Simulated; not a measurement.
# CH4Be (BeMeH): levels of theory compared

Wanted: a comparison of 6 runs (B2PLYP/STO-3G, BHLYP/STO-3G, HSE06/STO-3G, UPBE0/STO-3G, revPBE/STO-3G, CCSDT/STO-3G) of CH4Be (BeMeH). 

The results are computed with an electronic-structure code.

## (1) Starting point

CH4Be has 6 atoms, charge 0, and is taken as a singlet. SMILES: `[H][Be][CH3]`. The start is not the relaxed shape. At this shape the atoms don't form one bonded unit as the SMILES string has it.

Bond lengths: Be1–C2 1.726 Å, C2–H3 1.092 Å, C2–H4 1.092 Å, Be1–H6 1.281 Å. Angles: Be1–C2–H3 114.5°, Be1–C2–H4 114.2°, C2–Be1–H6 179.6°, H3–C2–H4 104.2°. A long contact: C2–H5 1.638 Å.

## (2) A single-point energy at B2PLYP/STO-3G (run 1)

Contents of molecule.yaml:

```yaml
crystal:
  periodic: [false, false, false]
  atoms:
    - {symbol: Be, position_ang: [0.267995, 0.420154, -1.386066]}
    - {symbol: C, position_ang: [0.277775, 0.414434, 0.339634]}
    - {symbol: H, position_ang: [-0.154325, 1.305674, 0.798404]}
    - {symbol: H, position_ang: [1.274215, 0.341864, 0.780724]}
    - {symbol: H, position_ang: [-0.550560, -0.828180, 1.012550]}
    - {symbol: H, position_ang: [0.265525, 0.417164, -2.666836]}
basis:
  gaussian: {orbitals: STO-3G}
total_charge: 0
correlation: {frozen_orbitals: {Be: 0, C: 1, H: 0}}
hamiltonian: {xc: {name: B2PLYP}}
accuracy: high
```

Run with:

```bash
$ dft run molecule.yaml --threads 1 --pin off --max-ram 2610MiB --events-out events.jsonl --progress --plain --runs-dir runs
```

What it wrote:

```text
Warning: RAYON_NUM_THREADS=1 ignored (pool sized by the plan → 1); use --threads N
Functional definition: B2PLYP
  name "B2PLYP"
  parameter a = 0.53
  parameter c = 0.27
  exchange = (1 - a)*b88_x + a*exact_x
  correlation = (1 - c)*lyp_c + c*(mp2_os + mp2_ss)
230 factors; integrals over basis functions are off by at most 5.2e-8 eV
mean field evaluation 1: about -1477.9706 eV, gradient 6.5e0 eV
mean field evaluation 2: about -1477.9384 eV, gradient 6.4e0 eV
mean field evaluation 4: about -1478.1773 eV, gradient 5.8e-1 eV
mean field evaluation 8: about -1478.1783 eV, gradient 1.8e-3 eV
mean field evaluation 16: about -1478.1783 eV, gradient 1.2e-8 eV
mean field -1478.17827445 eV, -54.3220496408 hartree, gradient 1.2e-8 eV, S^2 0.000000; 0 other end points of the search recorded, 0 dependent functions left out
1 core orbitals not correlated: weight in the atoms' cores, before any rotation towards them, 1.000 or more for the frozen orbitals, at most 0.000 for the correlated occupied ones
reference -1478.17829456 eV, -54.3220503798 hartree; 6, 6 occupied and 7, 7 virtual orbitals, 230 factors
second order -3.39574183 eV of doubles, -0.00000000 eV of singles
Total energy: -1479.09514485 eV, -54.3557440066 hartree
```

Wall time 1.1 s (1 thread of Arm Neoverse V1, shared host); peak memory 0.091 GiB.

## (3) The energy at BHLYP/STO-3G (run 2)

Contents of in.yaml:

```yaml
crystal:
  periodic: [false, false, false]
  atoms:
    - {symbol: Be, position_ang: [0.267995, 0.420154, -1.386066]}
    - {symbol: C, position_ang: [0.277775, 0.414434, 0.339634]}
    - {symbol: H, position_ang: [-0.154325, 1.305674, 0.798404]}
    - {symbol: H, position_ang: [1.274215, 0.341864, 0.780724]}
    - {symbol: H, position_ang: [-0.550560, -0.828180, 1.012550]}
    - {symbol: H, position_ang: [0.265525, 0.417164, -2.666836]}
basis:
  gaussian:
    orbitals: STO-3G
accuracy: high
hamiltonian:
  xc: {name: BHLYP}
```

Run with:

```bash
$ dft run in.yaml --threads 1 --pin off --max-ram 2610MiB --events-out events.jsonl --progress --plain --runs-dir runs
```

What it wrote:

```text
Warning: RAYON_NUM_THREADS=1 ignored (pool sized by the plan → 1); use --threads N
Functional definition: BHLYP
  name "BHLYP"
  parameter a = 0.5
[... 1 set-up line as earlier in the session ...]
  correlation = lyp_c
230 factors; integrals over basis functions are off by at most 5.2e-8 eV
mean field evaluation 1: about -1480.9206 eV, gradient 6.2e0 eV
mean field evaluation 2: about -1481.1352 eV, gradient 1.0e0 eV
mean field evaluation 4: about -1481.0986 eV, gradient 1.5e-1 eV
mean field evaluation 8: about -1481.0987 eV, gradient 3.4e-4 eV
mean field -1481.09871212 eV, -54.4293737457 hartree, gradient 5.3e-8 eV, S^2 0.000000; 0 other end points of the search recorded, 0 dependent functions left out
reference -1481.09873359 eV, -54.4293745347 hartree; 7, 7 occupied and 7, 7 virtual orbitals, 230 factors
Total energy: -1481.09873359 eV, -54.4293745347 hartree
```

It took 0.83 s on 1 thread of Arm Neoverse V1, shared host.

Runs 3 to 5 aren't shown in full; the table further down has their settings and results.

## (4) A single-point energy at CCSDT/STO-3G (run 6)

Edit molecule.yaml of step 2 so:

```diff
@@ -12,4 +12,4 @@
 total_charge: 0
-correlation: {frozen_orbitals: {Be: 0, C: 1, H: 0}}
-hamiltonian: {xc: {name: B2PLYP}}
+correlation: {method: ccsdt, frozen_orbitals: {Be: 0, C: 1, H: 0}}
 accuracy: high
+scf: {omitted_lower_state_checks: [cluster_reference, increment]}
```

Run with:

```bash
$ dft run molecule.yaml --threads 1 --pin off --max-ram 2610MiB --events-out events.jsonl --progress --plain --runs-dir runs
```

What it wrote (excerpt; [...] marks lines left out):

```text
Warning: RAYON_NUM_THREADS=1 ignored (pool sized by the plan → 1); use --threads N
Functional definition: HF
  name "HF"
[...]
230 factors; integrals over basis functions are off by at most 5.2e-8 eV
[...]
mean field -1470.26012583 eV, -54.0310630460 hartree, gradient 2.7e-8 eV, S^2 0.000000; 0 other end points of the search recorded, 0 dependent functions left out; unrestricted orbitals would lower it
1 core orbitals not correlated: weight in the atoms' cores, before any rotation towards them, 1.000 or more for the frozen orbitals, at most 0.000 for the correlated occupied ones
reference -1470.26012583 eV, -54.0310630460 hartree; 6, 6 occupied and 7, 7 virtual orbitals, 230 factors
second order -2.62354293 eV of doubles, -0.00000000 eV of singles
cycle   1  -3.25487125 eV  change   -6.3e-1 eV  update   7.6e-2
[...]
cycle  22  -3.71664722 eV  change  -8.1e-10 eV  update  5.8e-10
Total energy: -1473.97677305 eV, -54.1676473122 hartree
Checks for a lower state left out: cluster_reference, increment
```

Wall time 0.28 s (1 thread of Arm Neoverse V1, shared host).

## (5) Overview of the runs

| run | level | frozen core orbitals | energy (Eh) | wall time |
| --- | --- | --- | --- | --- |
| 1 | B2PLYP/STO-3G | 1 | -54.355744 | 1.1 s |
| 2 | BHLYP/STO-3G | – | -54.429375 | 0.83 s |
| 3 | HSE06/STO-3G | – | -54.380836 | 1.1 s |
| 4 | UPBE0/STO-3G | – | -54.385464 | 1.4 s |
| 5 | revPBE/STO-3G | – | -54.461057 | 0.85 s |
| 6 | CCSDT/STO-3G | 1 | -54.167647 | 0.28 s |

## (6) Outcome

| quantity | value |
| --- | --- |
| run 6: total energy | -54.16765 Eh |
| run 6: correlation energy (1 core orbital frozen) | -136.6 mEh |
| run 6: T1 diagnostic | 0.006 |

**Reading.** Totals of different functionals can't be ranked against each other. All runs together took 5.6 s, the longest 1.4 s.
